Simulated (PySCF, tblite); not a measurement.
# C₄H₉AsOS: geometry, infrared bands and NMR shifts

Aim: predict the infrared bands and NMR shifts of C₄H₉AsOS (`C[AsH]C[C@H](S)C=O`).

The runs use tblite 0.8.0 and PySCF 2.14.0, with density-fitted response routines of our own; the level of theory stands in each step. All values are computed, except where a source is named. Atoms are numbered from 0 throughout.

## (1) The starting structure

16 atoms, charge 0, multiplicity 1; geometry from: force field or distance geometry start.

Bonds of the start (Å): C0–As1 2.00, As1–C2 1.93, C2–C3 1.50, C3–S4 1.82, C3–C5 1.51, C5–O6 1.22, C0–H7 1.12, C0–H8 1.11, C0–H9 1.09, As1–H10 1.56, C2–H11 1.11, C2–H12 1.09, C3–H13 1.12, S4–H14 1.41, C5–H15 1.09.

## (2) Relaxing the molecule with GFN2-xTB

Job settings and geometry (Å):

```
{"job": {"kind": "relax", "xc": "GFN2-xTB", "basis": "xTB"}, "charge": 0, "multiplicity": 1}
C      2.730600    -0.131600     0.954000
As     0.862700    -0.813200     0.747600
C     -0.092200     0.585700    -0.173600
C     -1.410000     0.202900    -0.781200
S     -2.062500     1.715100    -1.560800
C     -2.435500    -0.126300     0.272400
O     -2.129100    -0.041300     1.446800
H      2.627300     0.957300     1.214800
H      3.260500    -0.146500    -0.022400
H      3.277800    -0.631100     1.750600
H      0.852300    -2.190200     0.011100
H     -0.306700     1.407700     0.547200
H      0.499200     1.041100    -0.971400
H     -1.297400    -0.628500    -1.521500
H     -0.941300     2.505400    -1.898300
H     -3.443400    -0.430000    -0.026600
```

Command:

```sh
$ OMP_NUM_THREADS=1 python probes_run.py task.json out
```

The driver reads the jobs from task.json and runs them one after another.

The log of the run:

```text
step      E/eV     max force
  0    -619.03715    3.509
  1    -619.32610    2.450
  2    -619.60924    1.719
  3    -619.73902    0.987
  4    -619.82576    0.903
  5    -619.89161    0.735
  6    -619.97361    0.727
  7    -620.02545    0.584
  8    -620.05690    0.411
  9    -620.07525    0.356
 10    -620.09308    0.295
 11    -620.10934    0.328
 12    -620.12146    0.275
 13    -620.13223    0.269
 14    -620.14170    0.241
 15    -620.14848    0.177
 16    -620.15200    0.139
 17    -620.15376    0.121
 18    -620.15526    0.091
 19    -620.15680    0.091
 20    -620.15831    0.099
 21    -620.15984    0.109
 22    -620.16147    0.090
 23    -620.16300    0.081
 24    -620.16416    0.085
 25    -620.16506    0.077
 26    -620.16595    0.069
 27    -620.16687    0.079
 28    -620.16765    0.059
 29    -620.16821    0.059
 30    -620.16867    0.051
 31    -620.16910    0.051
 32    -620.16951    0.046
 33    -620.16994    0.066
 34    -620.17046    0.077
 35    -620.17113    0.086
 36    -620.17195    0.092
 37    -620.17285    0.089
 38    -620.17383    0.093
 39    -620.17492    0.077
 40    -620.17594    0.093
 41    -620.17670    0.085
 42    -620.17725    0.095
 43    -620.17786    0.087
 44    -620.17869    0.081
 45    -620.17971    0.100
 46    -620.18072    0.088
 47    -620.18159    0.092
 48    -620.18227    0.069
 49    -620.18229    0.120
 50    -620.18312    0.045
 51    -620.18337    0.035
 52    -620.18369    0.043
 53    -620.18396    0.062
 54    -620.18442    0.065
 55    -620.18486    0.063
 56    -620.18525    0.047
 57    -620.18558    0.046
 58    -620.18596    0.065
 59    -620.18637    0.059
 60    -620.18685    0.058
 61    -620.18745    0.057
 62    -620.18828    0.083
 63    -620.18945    0.100
 64    -620.18981    0.230
 65    -620.19179    0.178
 66    -620.19340    0.136
 67    -620.19544    0.258
 68    -620.19662    0.225
 69    -620.19960    0.100
 70    -620.20172    0.297
 71    -620.20445    0.131
 72    -620.20768    0.117
 73    -620.21315    0.193
 74    -620.21583    0.152
 75    -620.21886    0.137
 76    -620.22404    0.148
 77    -620.22702    0.175
 78    -620.23188    0.187
 79    -620.23567    0.151
 80    -620.23915    0.164
 81    -620.24260    0.158
 82    -620.24552    0.149
 83    -620.25043    0.151
 84    -620.25502    0.143
 85    -620.25777    0.227
 86    -620.26109    0.156
 87    -620.26342    0.109
 88    -620.26713    0.137
 89    -620.26873    0.168
 90    -620.27068    0.183
 91    -620.27261    0.178
 92    -620.27507    0.154
 93    -620.27750    0.178
 94    -620.28024    0.201
 95    -620.28266    0.136
 96    -620.28388    0.159
 97    -620.28511    0.127
 98    -620.28589    0.067
 99    -620.28633    0.039
100    -620.28667    0.045
101    -620.28712    0.050
102    -620.28754    0.048
103    -620.28786    0.035
104    -620.28804    0.026
105    -620.28815    0.026
106    -620.28826    0.031
107    -620.28845    0.033
108    -620.28870    0.031
109    -620.28905    0.041
110    -620.28945    0.052
111    -620.28991    0.059
112    -620.29051    0.062
113    -620.29135    0.069
114    -620.29224    0.112
115    -620.29285    0.045
116    -620.29321    0.065
117    -620.29334    0.027
118    -620.29342    0.023
119    -620.29355    0.025
120    -620.29365    0.025
121    -620.29375    0.019
122    -620.29382    0.015
123    -620.29387    0.015
124    -620.29390    0.016
125    -620.29394    0.015
126    -620.29398    0.014
127    -620.29402    0.015
128    -620.29406    0.015
129    -620.29408    0.014
130    -620.29411    0.011
131    -620.29415    0.011
132    -620.29418    0.010
133    -620.29420    0.010
```

Relaxation path: (not every step is listed)

```tsv
step	energy from step 0 (eV)	largest force (eV/Å)
0	0.0000	3.5093
1	-0.2889	2.4502
2	-0.5721	1.7188
3	-0.7019	0.9873
4	-0.7886	0.9032
5	-0.8545	0.7354
6	-0.9365	0.7266
7	-0.9883	0.5844
8	-1.0198	0.4112
20	-1.1212	0.0993
32	-1.1324	0.0457
44	-1.1415	0.0810
56	-1.1481	0.0475
68	-1.1595	0.2247
80	-1.2020	0.1643
92	-1.2379	0.1544
104	-1.2509	0.0265
116	-1.2561	0.0653
128	-1.2569	0.0152
129	-1.2569	0.0137
130	-1.2570	0.0114
131	-1.2570	0.0109
132	-1.2570	0.0104
133	-1.2571	0.0099
```

Distances of close pairs at the start and the end, largest changes first:

```tsv
bond	before (Å)	after (Å)	change (Å)
S4–H14	1.413	1.333	-0.080
As1–C2	1.928	1.995	+0.067
As1–H10	1.562	1.514	-0.048
C0–H7	1.124	1.091	-0.034
C3–S4	1.822	1.848	+0.026
C3–H13	1.119	1.095	-0.024
C0–H8	1.111	1.088	-0.023
C0–As1	1.999	1.977	-0.023
```

The next job starts from the end point, and lists it.

## (3) Infrared spectrum with GFN2-xTB

Job settings and geometry (Å):

```
{"job": {"kind": "ir", "xc": "GFN2-xTB", "basis": "xTB"}, "charge": 0, "multiplicity": 1}
C      2.633340    -0.172188     0.973945
As     0.727379    -0.674563     1.120866
C      0.087542     0.616633    -0.258459
C     -1.240221     0.207724    -0.844030
S     -1.953970     1.482379    -1.976314
C     -2.301239    -0.032594     0.188901
O     -2.129508     0.089560     1.369022
H      2.786286     0.794759     1.454744
H      2.961472    -0.106687    -0.061248
H      3.252205    -0.902557     1.492301
H      0.837030    -1.815384     0.131615
H     -0.016451     1.588543     0.234944
H      0.828318     0.720141    -1.054841
H     -1.153080    -0.675916    -1.484398
H     -2.038856     2.449364    -1.062964
H     -3.287845    -0.292787    -0.235495
```

The log of the run:

```text
mode    cm-1     km/mol
  1     -21.9      0.89
  2      74.5      6.01
  3     106.1      2.28
  4     123.7      3.38
  5     161.0      0.55
  6     189.4      4.74
  7     213.2      2.63
  8     233.1     42.38
  9     288.2      8.63
 10     334.9      5.08
 11     566.0     65.55
 12     570.8     12.85
 13     601.1     59.91
 14     656.2      4.16
 15     675.2      5.67
 16     753.4     10.82
 17     800.1     36.25
 18     812.2     14.96
 19     861.5     70.78
 20     876.1     11.78
 21     888.9     65.72
 22     954.5      6.65
 23    1078.9     14.29
 24    1129.8     19.46
 25    1138.8      8.14
 26    1206.8     11.89
 27    1274.1     14.06
 28    1313.0      2.19
 29    1348.9     15.36
 30    1445.7      2.52
 31    1455.3      0.77
 32    1465.6      2.95
 33    1766.8    294.68
 34    1854.6    773.17
 35    2426.1    112.08
 36    2794.0     87.18
 37    2926.3      5.14
 38    2932.1     34.48
 39    2949.2     15.84
 40    2977.1     34.18
 41    2997.1     24.56
 42    3002.3     31.80
```

The strongest bands and the atoms that carry them (share of the mass-weighted mode):

```tsv
cm⁻¹	km/mol	atoms
566	65.5	C0 65 %, As1 17 %
601	59.9	C2 48 %, C3 10 %
862	70.8	C2 23 %, H10 21 %, H12 15 %, H11 11 %
889	65.7	H10 35 %, H7 27 %, H8 16 %, C0 15 %
1767	294.7	C5 59 %, O6 40 %
1855	773.2	H10 99 %
2426	112.1	H14 97 %
2794	87.2	H15 94 %
```

## (4) NMR shieldings: PBE0/pcSseg-1

Settings changed since step 3:

```diff
@@ -1,2 +1,2 @@
-{"job": {"kind": "ir", "xc": "GFN2-xTB", "basis": "xTB"}, "charge": 0, "multiplicity": 1}
+{"job": {"kind": "nmr", "xc": "PBE0", "basis": "pcSseg-1"}, "charge": 0, "multiplicity": 1}
 C      2.633340    -0.172188     0.973945
```

Level: GIAO PBE0/pcSseg-1 NMR shielding, non-relativistic, gas phase.

The log of the run:

```text
coarse grid: 61800 points
cycle   1  E = -2866.0029638060  dE = -7.229e-02  |g| = 1.034e+00  |ddm| = 3.731e+00
cycle   2  E = -2865.5878011741  dE =  4.152e-01  |g| = 1.720e+00  |ddm| = 2.393e+00
cycle   3  E = -2866.1255096643  dE = -5.377e-01  |g| = 3.544e-01  |ddm| = 2.019e+00
cycle   4  E = -2866.1465626402  dE = -2.105e-02  |g| = 9.027e-02  |ddm| = 3.077e-01
cycle   5  E = -2866.1478051302  dE = -1.242e-03  |g| = 2.389e-02  |ddm| = 1.076e-01
cycle   6  E = -2866.1479592155  dE = -1.541e-04  |g| = 5.727e-03  |ddm| = 3.291e-02
cycle   7  E = -2866.1479655218  dE = -6.306e-06  |g| = 1.709e-03  |ddm| = 6.872e-03
final grid: 129208 points
cycle   8  E = -2866.1479532554  dE =  9.819e-07  |g| = 2.914e-03  |ddm| = 5.542e-03
cycle   9  E = -2866.1479491342  dE =  4.121e-06  |g| = 5.457e-03  |ddm| = 7.444e-03
cycle  10  E = -2866.1479550024  dE = -5.868e-06  |g| = 5.573e-04  |ddm| = 4.669e-03
cycle  11  E = -2866.1479550653  dE = -6.288e-08  |g| = 5.912e-05  |ddm| = 5.144e-04
cycle  12  E = -2866.1479550662  dE = -9.204e-10  |g| = 1.706e-05  |ddm| = 9.139e-05
converged SCF energy = -2866.1479550662

GIAO shielding tensors (ppm)
atom      isotropic    diamagn.    paramagn.     s11        s22        s33       span
  0 C      178.562     247.934     -69.372    160.970    183.109    191.607     30.637
  1 As    1532.208    2874.537   -1342.330   1410.859   1534.283   1651.480    240.621
  2 C      152.212     249.821     -97.609    126.301    149.481    180.854     54.553
  3 C      132.415     250.837    -118.422    106.074    136.583    154.588     48.514
  4 S      528.485    1054.956    -526.471    345.402    487.343    752.710    407.307
  5 C      -11.136     247.275    -258.412   -105.393    -12.888     84.871    190.265
  6 O     -320.926     404.141    -725.067   -897.283   -425.238    359.744   1257.028
  7 H       30.758      29.553       1.205     26.014     28.216     38.043     12.029
  8 H       30.424      30.335       0.088     24.704     28.572     37.995     13.291
  9 H       30.803      28.301       2.503     25.290     27.152     39.968     14.679
 10 H       28.472      31.123      -2.651     21.636     25.541     38.237     16.600
 11 H       30.349      33.047      -2.698     24.961     31.387     34.698      9.736
 12 H       29.367      32.729      -3.361     23.233     30.958     33.910     10.677
 13 H       28.737      31.520      -2.783     22.798     30.278     33.136     10.338
 14 H       30.270      29.973       0.297     23.171     28.873     38.767     15.596
 15 H       22.037      27.539      -5.503     19.700     20.717     25.694      5.993
```

Run time: 32 s. Hardware: 1 thread of Arm Neoverse V1, shared host; peak memory 0.91 GiB.

The references, computed at this level on geometries of the same kind, shield at (ppm): ¹H TMS 31.72, ¹³C TMS 186.9, ¹⁷O H2O 336.1, ³³S CS2 504, ⁷⁵As AsH3 1989. Their shielding less the atom's gives the shift. The references are single molecules in the gas phase, so shifts against H2O, NH3, PH3, H3PO4 or CFCl3 are not on the usual liquid scales and can be off by tens of ppm. Shifts against hydride references such as AlH4− lie on their own scale. Atoms listed in one row are averaged.

```tsv
atoms	environment	σ (ppm)	δ (ppm)
C5	aldehyde carbonyl carbon	-11.1	198.1
C3	sp3 CH bonded to S, α to a carbonyl	132.4	54.5
C2	sp3 CH2 bonded to As	152.2	34.7
C0	methyl carbon bonded to As	178.6	8.4
H15	hydrogen on an aldehyde carbonyl carbon	22.04	9.68
H10	hydrogen on an arsenic bonded to 2 C	28.47	3.25
H13	hydrogen on an sp3 CH bonded to S, α to a carbonyl	28.74	2.98
H12	hydrogen on an sp3 CH2 bonded to As	29.37	2.35
H14	hydrogen on a thiol sulfur	30.27	1.45
H11	hydrogen on an sp3 CH2 bonded to As	30.35	1.37
H7, H8, H9	hydrogen on a methyl carbon bonded to As	30.66	1.06
As1	arsenic bonded to 2 C, H	1532	456
S4	thiol sulfur	528	-25
O6	aldehyde oxygen	-320.9	657.0
```

Charges from the same density, by scheme (e):

```tsv
atoms	Mulliken	IAO	Hirshfeld	ESP fit
C0	-0.43	-0.61	-0.18	-0.21
As1	0.09	0.39	0.18	-0.07
C2	-0.27	-0.44	-0.13	-0.20
C3	-0.46	-0.22	-0.04	-0.12
S4	-0.06	-0.05	-0.03	-0.32
C5	0.31	0.25	0.12	0.47
O6	-0.34	-0.37	-0.20	-0.44
```

Mayer bond orders: C0–As1 1.03, As1–C2 0.96, C2–C3 0.98, C3–S4 1.01, C3–C5 0.91, C5–O6 2.01.

## (5) Summary of results

```
                                                              quantity                                         value
                             strongest single infrared mode (GFN2-xTB)                         1855 cm⁻¹, 773 km/mol
                                          zero-point energy (GFN2-xTB)                                 71.8 kcal/mol
                                ¹³C shifts against TMS (PBE0/pcSseg-1)                    198.1, 54.5, 34.7, 8.4 ppm
¹H shifts against TMS (PBE0/pcSseg-1, means over atoms taken as alike)  9.68, 3.25, 2.98, 2.35, 1.45, 1.37, 1.06 ppm
                              ⁷⁵As shifts against AsH3 (PBE0/pcSseg-1)                                       456 ppm
                                ³³S shifts against CS2 (PBE0/pcSseg-1)                                       -25 ppm
                                ¹⁷O shifts against H2O (PBE0/pcSseg-1)                                     657.0 ppm
```

What this shows: Relaxing lowered the energy by 1.257 eV in 133 steps; the close pair that moved most is S4–H14, from 1.413 to 1.333 Å. The lowest mode is imaginary (22i cm⁻¹), so the xTB geometry is not a minimum. The strongest single mode, at 1855 cm⁻¹, moves mainly H10. GFN2-xTB is a fitted tight-binding method: band positions and strengths are rough. Its intensities can rank the bands wrongly. The most deshielded carbon is C5 (aldehyde carbonyl carbon), at 198.1 ppm: the double bond to the heteroatom, with no lone-pair donor beside it, deshields it most. H15 (hydrogen on an aldehyde carbonyl carbon) lies farthest downfield among hydrogen, at 9.68 ppm; the formyl region, downfield of aromatic protons. At PBE0/pcSseg-1: The largest span, 1257 ppm, is at O6, where the paramagnetic term is -725 ppm. Spin-orbit coupling is left out, which matters for shieldings and couplings at and beside the heavy atoms.
